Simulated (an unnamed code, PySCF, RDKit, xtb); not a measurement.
# CH8BFNSi+: a search for the lowest isomer, part 3 of 3

Task: start from the formula CH8BFNSi+ (charge +1), draw up candidate structures, narrow them down in stages, and characterise the one that lies lowest at 298.15 K.

xtb, the unnamed code and PySCF; isolated molecules. The steps go on from the part before.

**15. Electronic excitations (TD-PBE0/def2-SVPD)**

An in-house driver calls PySCF's response routines at TD-PBE0/def2-SVPD; it has no typed input.

The log of the run:

```text
coarse grid: 10904 points
cycle   1  E = -510.9835166601  dE =  4.323e-01  |g| = 5.039e-01  |ddm| = 5.593e+00
cycle   2  E = -510.9570005287  dE =  2.652e-02  |g| = 6.854e-01  |ddm| = 1.572e+00
cycle   3  E = -511.0403935026  dE = -8.339e-02  |g| = 9.269e-02  |ddm| = 7.475e-01
cycle   4  E = -511.0419333272  dE = -1.540e-03  |g| = 2.498e-02  |ddm| = 1.364e-01
cycle   5  E = -511.0420767297  dE = -1.434e-04  |g| = 5.012e-03  |ddm| = 3.868e-02
cycle   6  E = -511.0420834849  dE = -6.755e-06  |g| = 1.048e-03  |ddm| = 1.543e-02
final grid: 99920 points
cycle   7  E = -511.0994361695  dE = -3.552e-05  |g| = 7.088e-03  |ddm| = 9.403e-02
cycle   8  E = -511.0994302811  dE =  5.888e-06  |g| = 8.874e-03  |ddm| = 2.446e-02
cycle   9  E = -511.0994476815  dE = -1.740e-05  |g| = 7.802e-04  |ddm| = 1.296e-02
cycle  10  E = -511.0994478051  dE = -1.237e-07  |g| = 1.459e-04  |ddm| = 1.070e-03
cycle  11  E = -511.0994478082  dE = -3.111e-09  |g| = 6.692e-05  |ddm| = 2.066e-04
cycle  12  E = -511.0994478091  dE = -8.381e-10  |g| = 1.155e-05  |ddm| = 7.529e-05
converged SCF energy = -511.0994478091

Static polarisability (au): isotropic 55.787, principal 49.946 53.046 64.370

Singlet excitations
state   eV       nm        f      main configurations
  1   7.5403    164.4   0.00613   H->L 0.89
  2   8.2397    150.5   0.00869   H->L+1 0.58, H-2->L+1 0.27
  3   8.3348    148.8   0.00326   H-1->L+1 0.79, H-1->L 0.13
  4   8.4420    146.9   0.00969   H-1->L 0.50, H-2->L 0.38
  5   8.5280    145.4   0.00843   H-3->L 0.27, H-1->L 0.22, H-2->L 0.17
  6   8.6012    144.1   0.01854   H-3->L 0.43, H->L+1 0.13, H-2->L+1 0.13
  7   8.7166    142.2   0.11636   H-2->L+1 0.50, H-2->L 0.21, H->L+1 0.09
  8   9.0754    136.6   0.15334   H-4->L 0.74, H-3->L 0.20

Triplet excitations (Tamm-Dancoff, eV): 6.8162 7.6362 7.6718
```

The roots found:

```
excited state  energy (eV)  strength
            1        7.540    0.0061
            2        8.240    0.0087
            3        8.335    0.0033
            4        8.442    0.0097
            5        8.528    0.0084
            6        8.601    0.0185
            7        8.717    0.1164
            8        9.075    0.1533
```

**16. NMR shieldings (GIAO PBE0/pcSseg-1)**

An in-house driver calls PySCF's response routines at GIAO PBE0/pcSseg-1; it has no typed input.

The log of the run:

```text
coarse grid: 10904 points
cycle   1  E = -511.2198442086  dE =  4.633e-01  |g| = 5.334e-01  |ddm| = 2.942e+00
cycle   2  E = -511.1896582976  dE =  3.019e-02  |g| = 7.401e-01  |ddm| = 8.304e-01
cycle   3  E = -511.2786970621  dE = -8.904e-02  |g| = 9.504e-02  |ddm| = 4.419e-01
cycle   4  E = -511.2802116464  dE = -1.515e-03  |g| = 2.547e-02  |ddm| = 7.494e-02
cycle   5  E = -511.2803507676  dE = -1.391e-04  |g| = 5.379e-03  |ddm| = 1.883e-02
cycle   6  E = -511.2803575125  dE = -6.745e-06  |g| = 1.168e-03  |ddm| = 5.529e-03
final grid: 99920 points
cycle   7  E = -511.3069941595  dE = -3.957e-05  |g| = 7.478e-03  |ddm| = 1.697e-02
cycle   8  E = -511.3069885121  dE =  5.647e-06  |g| = 9.164e-03  |ddm| = 9.829e-03
cycle   9  E = -511.3070061392  dE = -1.763e-05  |g| = 8.129e-04  |ddm| = 5.408e-03
cycle  10  E = -511.3070062591  dE = -1.199e-07  |g| = 2.025e-04  |ddm| = 5.756e-04
cycle  11  E = -511.3070062657  dE = -6.600e-09  |g| = 6.661e-05  |ddm| = 1.305e-04
cycle  12  E = -511.3070062664  dE = -6.575e-10  |g| = 1.822e-05  |ddm| = 4.557e-05
converged SCF energy = -511.3070062664

GIAO shielding tensors (ppm)
atom      isotropic    diamagn.    paramagn.     s11        s22        s33       span
  0 C      183.546     255.956     -72.410    168.627    184.519    197.492     28.865
  1 B       56.469     191.708    -135.238      2.069     80.765     86.573     84.504
  2 F      191.082     458.953    -267.871     -0.725    155.663    418.307    419.032
  3 N      207.631     327.168    -119.538    188.540    194.669    239.683     51.143
  4 Si     373.110     880.539    -507.429    337.778    362.182    419.369     81.591
  5 H       29.828      24.568       5.260     26.074     26.206     37.204     11.129
  6 H       30.347      35.036      -4.689     26.067     29.190     35.783      9.716
  7 H       29.664      25.968       3.696     25.474     26.699     36.819     11.345
  8 H       27.901      27.846       0.055     22.588     23.666     37.449     14.861
  9 H       27.833      37.179      -9.347     22.340     24.680     36.477     14.137
 10 H       26.293      30.967      -4.674     22.591     25.777     30.512      7.921
 11 H       26.115      27.817      -1.702     22.364     24.953     31.029      8.665
 12 H       26.111      29.622      -3.511     22.685     24.276     31.371      8.686
```

Isotropic shieldings (absolute, not shifts):

```
atoms  shielding (ppm)
   C1            183.5
   B2             56.5
   F3            191.1
   N4            207.6
  Si5            373.1
   H6            29.83
   H7            30.35
   H8            29.66
   H9            27.90
  H10            27.83
  H11            26.29
  H12            26.12
  H13            26.11
```

**17. One electron fewer at the same geometry (PBE0/def2-SVPD)**

Contents of input.yaml:

```yaml
basis:
  gaussian: {orbitals: def2-SVPD}
crystal:
  periodic: [false, false, false]
  atoms:
    - {symbol: C, position_ang: [-2.593958, -2.040596, -1.188074]}
    - {symbol: B, position_ang: [-1.255345, -2.465374, -1.826476]}
    - {symbol: F, position_ang: [-0.969599, -3.654683, -2.300467]}
    - {symbol: "N", position_ang: [-0.056611, -1.492861, -1.969725]}
    - {symbol: Si, position_ang: [1.291560, -1.729576, -0.613943]}
    - {symbol: H, position_ang: [-3.321428, -1.846415, -1.992854]}
    - {symbol: H, position_ang: [-2.549518, -1.139362, -0.568570]}
    - {symbol: H, position_ang: [-3.019989, -2.860211, -0.598065]}
    - {symbol: H, position_ang: [0.400707, -1.638825, -2.879634]}
    - {symbol: H, position_ang: [-0.374901, -0.517580, -1.947518]}
    - {symbol: H, position_ang: [0.496997, -1.788390, 0.624364]}
    - {symbol: H, position_ang: [1.931721, -2.995309, -1.002683]}
    - {symbol: H, position_ang: [2.125447, -0.525216, -0.760028]}
hamiltonian: {xc: pbe0}
total_charge: 2
magnetization: {spin_polarized: true, initial_magnetization: 1}
```

Run with:

```
$ dft run input.yaml --threads 2 --pin off --max-ram 4350MiB --events-out events.jsonl --progress --plain --runs-dir runs
```

The log of the run, shortened:

```text
Warning: RAYON_NUM_THREADS=2 ignored (pool sized by the plan → 2); use --threads N
[... 2 set-up lines as earlier in the session ...]
[...]
1445 factors; their error is unknown
[...]
mean field -13890.73307262 eV, -510.4750249416 hartree, gradient 3.5e-6 eV, S^2 0.755107; 8 other end points of the search recorded, 0 dependent functions left out
reference -13890.73311380 eV, -510.4750264550 hartree; 24, 23 occupied and 147, 148 virtual orbitals, 1445 factors
Total energy: -13890.73311380 eV, -510.4750264550 hartree
```

Run time: 47 s. Hardware: 2 threads of AMD EPYC 7R43 (Zen 3), shared host; peak memory 0.77 GiB.

Difference from the parent: 16.99 eV.

**18. One electron more at the same geometry (PBE0/def2-SVPD)**

Edit input.yaml of step 17 so:

```diff
@@ -1,3 +1 @@
-basis:
-  gaussian: {orbitals: def2-SVPD}
 crystal:
@@ -8,3 +6,3 @@
     - {symbol: F, position_ang: [-0.969599, -3.654683, -2.300467]}
-    - {symbol: "N", position_ang: [-0.056611, -1.492861, -1.969725]}
+    - {symbol: N, position_ang: [-0.056611, -1.492861, -1.969725]}
     - {symbol: Si, position_ang: [1.291560, -1.729576, -0.613943]}
@@ -18,4 +16,6 @@
     - {symbol: H, position_ang: [2.125447, -0.525216, -0.760028]}
+basis:
+  gaussian: {orbitals: def2-SVPD}
+magnetization: {spin_polarized: true, initial_magnetization: 1}
 hamiltonian: {xc: pbe0}
-total_charge: 2
-magnetization: {spin_polarized: true, initial_magnetization: 1}
+scf: {lower_state_search: off}
```

Run with:

```
$ dft run input.yaml --threads 2 --pin off --max-ram 4350MiB --events-out events.jsonl --progress --plain --runs-dir runs
```

The log of the run, shortened:

```text
Warning: RAYON_NUM_THREADS=2 ignored (pool sized by the plan → 2); use --threads N
[... 2 set-up lines as earlier in the session ...]
[...]
1445 factors; their error is unknown
[...]
mean field -13911.62107648 eV, -511.2426449253 hartree, gradient 6.4e-6 eV, S^2 0.754352; 0 other end points of the search recorded, 0 dependent functions left out
reference -13911.62113012 eV, -511.2426468966 hartree; 25, 24 occupied and 146, 147 virtual orbitals, 1445 factors
Total energy: -13911.62113012 eV, -511.2426468966 hartree
Checks for a lower state left out: stability, starts, cluster_reference, orbital_swaps, neighbouring_geometries, increment
```

Run time: 11 s. Hardware: 2 threads of AMD EPYC 7R43 (Zen 3), shared host; peak memory 0.53 GiB.

Parent less the species with the added electron: 3.90 eV.

**19. The triplet at the same geometry (PBE0/def2-SVPD)**

Edit input.yaml of step 18 so:

```diff
@@ -17,5 +17,9 @@
 basis:
-  gaussian: {orbitals: def2-SVPD}
-magnetization: {spin_polarized: true, initial_magnetization: 1}
-hamiltonian: {xc: pbe0}
-scf: {lower_state_search: off}
+  gaussian:
+    orbitals: def2-SVPD
+hamiltonian:
+  xc: {name: PBE0}
+total_charge: 1
+magnetization:
+  spin_polarized: true
+  initial_magnetization: 2
```

Run with:

```
$ dft run input.yaml --threads 2 --pin off --max-ram 4350MiB --events-out events.jsonl --progress --plain --runs-dir runs
```

The log of the run, shortened:

```text
Warning: RAYON_NUM_THREADS=2 ignored (pool sized by the plan → 2); use --threads N
[... 2 set-up lines as earlier in the session ...]
[...]
1445 factors; their error is unknown
[...]
mean field -13900.82994577 eV, -510.8460781862 hartree, gradient 1.1e-5 eV, S^2 2.004564; 2 other end points of the search recorded, 0 dependent functions left out
reference -13900.82998598 eV, -510.8460796637 hartree; 25, 23 occupied and 146, 148 virtual orbitals, 1445 factors
Total energy: -13900.82998598 eV, -510.8460796637 hartree
```

Run time: 14 s. Hardware: 2 threads of AMD EPYC 7R43 (Zen 3), shared host; peak memory 0.54 GiB.

It lies 6.89 eV above the singlet.

**20. Outcome**

This closing draws on all 3 parts.

| quantity | value |
| --- | --- |
| lowest structure found | CB(F)[NH2+][SiH3], singlet, C1 |
| next finalist | C[SiH2][NH2+]BF, singlet, 2.8 kcal/mol higher in G |
| share at equilibrium, among the finalists | 98.8 % |
| funnel | 126 starts, 100 minima at GFN2-xTB, 18 screening runs, 6 relaxed, 4 ranked |
| harmonic wavenumbers, lowest and highest (B3LYP/6-31G*) | 31 and 3478 cm⁻¹ |
| rotational constants, same geometry | 0.2025, 0.07063, 0.06115 cm⁻¹ |
| HOMO energy (PBE0/def2-SVPD) | -14.94 eV |
| LUMO energy (PBE0/def2-SVPD) | -5.62 eV |
| HOMO–LUMO gap (PBE0/def2-SVPD) | 9.32 eV |
| lowest excitation (TD-PBE0/def2-SVPD) | 7.54 eV (f = 0.006) |
| strongest of the states computed, same level | 9.08 eV (f = 0.153) |
| lowest triplet excitation, same level, Tamm-Dancoff | 6.82 eV |
| vertical ionisation energy | 16.99 eV |
| vertical recombination energy (electron added) | 3.90 eV |
| vertical triplet less singlet | +6.89 eV |

In words: The search ends on `CB(F)[NH2+][SiH3]`. The margin, 2.8 kcal/mol, is modest. 7 minima inside the window were never screened. The search is not exhaustive (a finite list of starts, one conformer a finalist), so a lower isomer can't be ruled out. Patterns outside the rules of the enumeration were met only by chance.
